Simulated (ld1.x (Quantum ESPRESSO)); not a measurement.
# Probing ld1.x with odd inputs (Ce, PAW)

Aim: generate and test a potential, then make single odd or senseless changes to its input and see how the program answers each.

Method: ld1.x (Quantum ESPRESSO) 7.5, PBEsol, scalar-relativistic.

11 further runs of the same task are left out: 7 that didn't finish, 4 set aside as unsound or not needed.

### Step 1. Settings

Typed settings, in words:

```
element                 : cerium (Ce, Z = 58)
type                    : PAW
frozen core             : [Xe]
valence charge          : 4
reference configuration : 4f1 5d0 6s0 6p0 (charge +3)
partial waves           : 6s (bound, empty): rcut 2.55, rcutus 2.75 bohr; 6s channel at -0.15 Ry: rcut 2.55, rcutus 2.75 bohr; 6p (bound, empty): rcut 2.85, rcutus 3.20 bohr; 6p channel at -0.1 Ry: rcut 2.85, rcutus 3.20 bohr; 5d (bound, empty): rcut 1.55, rcutus 2.10 bohr; 5d channel at -0.7 Ry: rcut 1.55, rcutus 2.10 bohr; 4f (bound): rcut 1.15, rcutus 1.55 bohr; 4f channel at 0.2 Ry: rcut 1.15, rcutus 1.55 bohr
local potential         : all-electron potential smoothed inside 1.15 bohr (lloc = -1)
core correction         : a·sin(br)/r model core inside 1.30 bohr
augmentation charge     : PSQ, radius 0.95 bohr
```

The outer shells as boxes (Hund's rule for the drawing; the calculation is spin-unpolarised):

```
[Xe] core
4f [↑ ][  ][  ][  ][  ][  ][  ]
5d [  ][  ][  ][  ][  ]
6s [  ]
6p [  ][  ][  ]
```

An earlier all-electron run gives the scale for the radii.

All-electron outer shells of the reference configuration (PBEsol, scalar-relativistic, ld1.x):

| shell | level (eV) | outermost node (bohr) | outermost maximum (bohr) |
| --- | --- | --- | --- |
| 5s | -63.72 | 0.75 | 1.37 |
| 5p | -45.94 | 0.81 | 1.53 |
| 4f | -28.70 | – | 0.71 |
| 5d | -23.62 | 0.92 | 1.99 |
| 6s | -20.52 | 1.76 | 3.16 |
| 6p | -15.93 | 2.02 | 3.68 |

### Step 2. The unchanged input

Contents of Ce.in:

```
 &input
   title='Ce', zed=58., rel=1, dft='PBESOL', iswitch=3,
   config='[Xe] 4f1 5d0 6s0 6p0',
   nld=4, rlderiv=3.50, eminld=-4.0, emaxld=5.0, deld=0.02
 /
 &inputp
   pseudotype=3, lpaw=.true., tm=.true., lloc=-1, rcloc=1.15,
   nlcc=.true., rcore=1.30,
   which_augfun='PSQ', rmatch_augfun=0.95,
   file_pseudopw='Ce.UPF', file_wfcaegen='ae.wfc', file_wfcncgen='nc.wfc', file_beta='beta', file_chi='chi', file_wfcusgen='us.wfc'
 /
8
6S  1  0   0.00   0.00  2.55  2.75  0.0
6S  1  0   0.00  -0.15  2.55  2.75  0.0
6P  2  1   0.00   0.00  2.85  3.20  0.0
6P  2  1   0.00  -0.10  2.85  3.20  0.0
5D  3  2   0.00   0.00  1.55  2.10  0.0
5D  3  2   0.00  -0.70  1.55  2.10  0.0
4F  4  3   1.00   0.00  1.15  1.55  0.0
4F  4  3   0.00   0.20  1.15  1.55  0.0
 &test
   configts(1)='4f1 5d0 6s0 6p0'
 /
```

On the command line:

```
$ ld1.x < Ce.in > Ce.out
```

The output, Ce.out (without the banner and most projector matrices):

```text
     Program LD1 v.7.5
     --------------------------- All-electron run ----------------------------

     Ce
     scalar relativistic calculation

     atomic number is 58.00
     dft =PBESOL   lsd =0 sic =0 latt =0  beta=0.20 tr2=1.0E-14
     Exchange-correlation= PBESOL
                           (   1   4  10   8   0   0   0)
     mesh =1255 r(mesh) = 100.94310 a.u. xmin = -7.00 dx = 0.01250
     1 Ry =  13.60569312 eV, c = 137.03599908

     n l     nl                  e(Ry)          e(Ha)          e(eV)
     1 0     1S 1( 2.00)     -2960.2733     -1480.1366    -40276.5698
     2 0     2S 1( 2.00)      -475.4705      -237.7353     -6469.1057
     2 1     2P 1( 6.00)      -426.0671      -213.0336     -5796.9386
     3 0     3S 1( 2.00)      -103.7303       -51.8652     -1411.3232
     3 1     3P 1( 6.00)       -88.0208       -44.0104     -1197.5838
     4 0     4S 1( 2.00)       -22.3529       -11.1764      -304.1263
     4 1     4P 1( 6.00)       -17.2234        -8.6117      -234.3359
     3 2     3D 1(10.00)       -65.6950       -32.8475      -893.8265
     5 0     5S 1( 2.00)        -4.6830        -2.3415       -63.7156
     5 1     5P 1( 6.00)        -3.3768        -1.6884       -45.9439
     4 2     4D 1(10.00)        -9.8422        -4.9211      -133.9096
     4 3     4F 1( 1.00)        -2.1093        -1.0546       -28.6978
     5 2     5D 1( 0.00)        -1.7359        -0.8679       -23.6175
     6 0     6S 1( 0.00)        -1.5079        -0.7539       -20.5155
     6 1     6P 1( 0.00)        -1.1712        -0.5856       -15.9350

     final scf error:  6.3E-15 reached in  24 iterations

     Etot =  -17711.532899 Ry,   -8855.766449 Ha, -240977.681355 eV

     Ekin =   18772.291440 Ry,    9386.145720 Ha,  255410.036548 eV
     Encl =  -42815.811754 Ry,  -21407.905877 Ha, -582538.795535 eV
     Eh   =    6742.402769 Ry,    3371.201385 Ha,   91735.062991 eV
     Exc  =    -410.415354 Ry,    -205.207677 Ha,   -5583.985359 eV

     normalization and overlap integrals

     s(1S/1S) =  1.000000  <r> =   0.0246  <r2> =    0.0008  r(max) =   0.0158
     s(2S/2S) =  1.000000  <r> =   0.1052  <r2> =    0.0131  r(max) =   0.0887
     s(2P/2P) =  1.000000  <r> =   0.0924  <r2> =    0.0104  r(max) =   0.0717
     s(3S/3S) =  1.000000  <r> =   0.2788  <r2> =    0.0888  r(max) =   0.2534
     s(3P/3P) =  1.000000  <r> =   0.2768  <r2> =    0.0888  r(max) =   0.2502
     s(4S/4S) =  1.000000  <r> =   0.6374  <r2> =    0.4583  r(max) =   0.5928
     s(4P/4P) =  1.000000  <r> =   0.6749  <r2> =    0.5178  r(max) =   0.6154
     s(3D/3D) =  1.000000  <r> =   0.2537  <r2> =    0.0758  r(max) =   0.2049
     s(5S/5S) =  1.000000  <r> =   1.5016  <r2> =    2.5258  r(max) =   1.3697
     s(5P/5P) =  1.000000  <r> =   1.7136  <r2> =    3.3051  r(max) =   1.5327
     s(4D/4D) =  1.000000  <r> =   0.7443  <r2> =    0.6423  r(max) =   0.6551
     s(4F/4F) =  1.000000  <r> =   1.0592  <r2> =    1.4380  r(max) =   0.7061
     s(5D/5D) =  1.000000  <r> =   2.3307  <r2> =    6.1912  r(max) =   1.9928
     s(6S/6S) =  1.000000  <r> =   3.3740  <r2> =   12.6572  r(max) =   3.1647
     s(6P/6P) =  1.000000  <r> =   3.9313  <r2> =   17.2083  r(max) =   3.6769

     ------------------------ End of All-electron run ------------------------

     --------------------- Generating PAW atomic setup --------------------

      Generating local potential from pseudized AE potential:
      Matching radius rcloc =   1.1500

      Local pseudo, rcloc= 1.150 Estimated cut-off energy=    18.12 Ry

      Computing core charge for nlcc:

       r > 1.30 : true rho core
       r < 1.30 : rho core = a sin(br)/r    a=   8.53  b=   1.73

      Integrated core pseudo-charge :  12.79
      Wfc-us  6S rcutus= 2.758  Estimated cut-off energy=    15.66 Ry
      Wfc-us  6S rcutus= 2.758  Estimated cut-off energy=     6.91 Ry
      Wfc-us  6P rcutus= 3.205  Estimated cut-off energy=     6.84 Ry
      Wfc-us  6P rcutus= 3.205  Estimated cut-off energy=     8.27 Ry
      Wfc-us  5D rcutus= 2.095  Estimated cut-off energy=    25.45 Ry
      Wfc-us  5D rcutus= 2.095  Estimated cut-off energy=    27.65 Ry
      Wfc-us  4F rcutus= 1.552  Estimated cut-off energy=    65.81 Ry
      Wfc-us  4F rcutus= 1.552  Estimated cut-off energy=   111.15 Ry

     Required augmentation: PSQ   radius:    0.950000

     Q pseudized with Bessel functions
     Expected ecutrho=     588.6087 due to l1=  3   l2=  3

     Estimated PAW energy = -410.615346 Ryd

     The PAW screened D coefficients
    14.25376     2.43002     0.00000     0.00000     0.00000     0.00000
     0.00000     0.00000
     2.43002     0.76541     0.00000     0.00000     0.00000     0.00000
     0.00000     0.00000
     0.00000     0.00000     0.08920     0.18460     0.00000     0.00000
     0.00000     0.00000
     0.00000     0.00000     0.18460     0.32017     0.00000     0.00000
     0.00000     0.00000
     0.00000     0.00000     0.00000     0.00000     0.90923     0.78651
     0.00000     0.00000
     0.00000     0.00000     0.00000     0.00000     0.78651     0.68591
     0.00000     0.00000
     0.00000     0.00000     0.00000     0.00000     0.00000     0.00000
    -2.09914    -0.95776
     0.00000     0.00000     0.00000     0.00000     0.00000     0.00000
    -0.95776    -2.86268

     The PAW descreened D coefficients (US)
    -0.83409     1.04001     0.00000     0.00000     0.00000     0.00000
     0.00000     0.00000
     1.04001     1.55001     0.00000     0.00000     0.00000     0.00000
     0.00000     0.00000
     0.00000     0.00000     1.52112     1.56706     0.00000     0.00000
     0.00000     0.00000
     0.00000     0.00000     1.56706     1.61196     0.00000     0.00000
     0.00000     0.00000
     0.00000     0.00000     0.00000     0.00000     3.28636     3.91643
     0.00000     0.00000
     0.00000     0.00000     0.00000     0.00000     3.91643     7.94041
     0.00000     0.00000
     0.00000     0.00000     0.00000     0.00000     0.00000     0.00000
    12.49068     9.44881
     0.00000     0.00000     0.00000     0.00000     0.00000     0.00000
     9.44881    -1.66891

     ------------------- End of pseudopotential generation -------------------

     [... the all-electron block is printed once more ...]


     Computing logarithmic derivative in   3.51953

       Warning: n=1, l=0 expected 0 nodes, found 1
       Setting wfc to zero for this iteration
       (This warning will only be printed once per wavefunction)

       Zero norm: self consistency problem; state:  3 (l=  0, j=0.0)

       Warning: n=2, l=1 expected 0 nodes, found 1
       Setting wfc to zero for this iteration
       (This warning will only be printed once per wavefunction)

       Zero norm: self consistency problem; state:  4 (l=  1, j=0.0)
     Computing logarithmic derivative in   3.51953
     Computing the partial wave expansion
     R is outside the sphere for l=    0 j= 0.00
     R is outside the sphere for l=    0 j= 0.00
     R is outside the sphere for l=    1 j= 0.00
     R is outside the sphere for l=    1 j= 0.00
     R is outside the sphere for l=    2 j= 0.00
     R is outside the sphere for l=    2 j= 0.00
     R is outside the sphere for l=    3 j= 0.00
     R is outside the sphere for l=    3 j= 0.00

     ---------------------- Testing the pseudopotential ----------------------

     Ce
     scalar relativistic calculation

     atomic number is 58.00   valence charge is  4.00
     dft = SLA  PW   PSX  PSC   lsd =0 sic =0 latt =0  beta=0.20 tr2=1.0E-14
     mesh =1255 r(mesh) = 100.94310 xmin = -7.00 dx = 0.01250

     n l     nl             e AE (Ry)        e PS (Ry)    De AE-PS (Ry)
     4 3     4F   1( 1.00)       -2.10925       -2.10925        0.00000
     3 2     5D   1( 0.00)       -1.73585       -1.73585        0.00000
     1 0     6S   1( 0.00)       -1.50786       -1.50786        0.00000
     2 1     6P   1( 0.00)       -1.17120       -1.17120        0.00000

     eps = 1.5E-16  iter =  3

     Etot =  -17711.532899 Ry,   -8855.766449 Ha, -240977.681355 eV
     Etotps =  -410.615346 Ry,    -205.307673 Ha,   -5586.706391 eV

     Ekin =      26.296596 Ry,      13.148298 Ha,     357.783418 eV
     Encl =     -27.373102 Ry,     -13.686551 Ha,    -372.430032 eV
     Ehrt =       0.876512 Ry,       0.438256 Ha,      11.925557 eV
     Ecxc =    -410.415352 Ry,    -205.207676 Ha,   -5583.985333 eV
     (Ecc =     -14.804098 Ry,      -7.402049 Ha,    -201.420008 eV)

     ---------------------- End of pseudopotential test ----------------------
```

It took 1.5 s on 1 thread, shared host. This counts the later configuration tests of the new file too.

Partial waves on a coarse radial grid (AE all-electron, PS pseudo):

| r (bohr) | 6s AE | 6s PS |
| --- | --- | --- |
| 0.160 | 0.1131 | 0.2867 |
| 0.320 | -0.0145 | 0.5440 |
| 0.480 | -0.2324 | 0.7466 |
| 0.640 | -0.1263 | 0.8763 |
| 0.800 | 0.1017 | 0.9245 |
| 0.960 | 0.2832 | 0.8922 |
| 1.120 | 0.3641 | 0.7898 |
| 1.280 | 0.3499 | 0.6342 |
| 1.440 | 0.2668 | 0.4459 |
| 1.600 | 0.1425 | 0.2456 |
| 1.760 | 0.0005 | 0.0515 |
| 1.920 | -0.1421 | -0.1232 |
| 2.080 | -0.2737 | -0.2713 |
| 2.240 | -0.3878 | -0.3908 |
| 2.400 | -0.4812 | -0.4837 |
| 2.560 | -0.5531 | -0.5538 |
| 2.720 | -0.6047 | -0.6047 |
| 2.880 | -0.6378 | -0.6378 |
| 3.040 | -0.6549 | -0.6549 |
| 3.200 | -0.6583 | -0.6583 |
| 3.360 | -0.6502 | -0.6502 |
| 3.520 | -0.6328 | -0.6328 |
| 3.680 | -0.6083 | -0.6083 |
| 3.840 | -0.5782 | -0.5782 |
| 4.000 | -0.5444 | -0.5444 |
| 4.160 | -0.5082 | -0.5082 |

### Step 3. Transferability test

Contents of Ce.test.in:

```
 &input
   title='Ce', zed=58., rel=1, dft='PBESOL', iswitch=2,
   config='[Xe] 4f1 5d0 6s0 6p0'
 /
 &test
   file_pseudo='Ce.UPF', nconf=8,
   configts(1)='4f1 5d0 6s0 6p0',
   configts(2)='4f1 5d1 6s2 6p0',
   configts(3)='4f1 5d1 6s1 6p0',
   configts(4)='4f1 5d1 6s0 6p0',
   configts(5)='4f1 5d1 6s1 6p1',
   configts(6)='4f0 5d1 6s2 6p0',
   configts(7)='4f1 5d1 6s0 6p2',
   configts(8)='4f2 5d0 6s1 6p0'
 /
```

On the command line:

```
$ ld1.x < Ce.test.in > Ce.test.out
```

Ce.test.out, the pseudopotential blocks, each with the warnings that came before it:

```text
     Warning: n=1, l=0 expected 0 nodes, found 1
     Warning: n=2, l=1 expected 0 nodes, found 1
     ---------------------- Testing the pseudopotential ----------------------

     Ce
     scalar relativistic calculation

     atomic number is 58.00   valence charge is  4.00
     dft =SLA  PW   PSX  PSC   lsd =0 sic =0 latt =0  beta=0.20 tr2=1.0E-14
     mesh =1255 r(mesh) = 100.94310 xmin = -7.00 dx = 0.01250

     n l     nl             e AE (Ry)        e PS (Ry)    De AE-PS (Ry)
     4 3     4F   1( 1.00)       -2.10925       -2.10925        0.00000
     3 2     5D   1( 0.00)       -1.73585       -1.73585        0.00000
     1 0     6S   1( 0.00)       -1.50786       -1.50786        0.00000
     2 1     6P   1( 0.00)       -1.17120       -1.17120        0.00000

     eps = 1.3E-16  iter =  3

     Etot =  -17711.532899 Ry,   -8855.766449 Ha, -240977.681355 eV
     Etotps =  -410.615346 Ry,    -205.307673 Ha,   -5586.706391 eV

     Ekin =      26.296596 Ry,      13.148298 Ha,     357.783418 eV
     Encl =     -27.373102 Ry,     -13.686551 Ha,    -372.430032 eV
     Ehrt =       0.876512 Ry,       0.438256 Ha,      11.925557 eV
     Ecxc =    -410.415352 Ry,    -205.207676 Ha,   -5583.985333 eV
     (Ecc =     -14.804098 Ry,      -7.402049 Ha,    -201.420008 eV)

     ---------------------- End of pseudopotential test ----------------------
```

7 tests gave no usable energy difference (4f1 5d1 6s2 6p0; 4f1 5d1 6s1 6p0; 4f1 5d1 6s0 6p0; 4f1 5d1 6s1 6p1; others); the test run stopped with "negative rho".

[end of part 1 of 2]
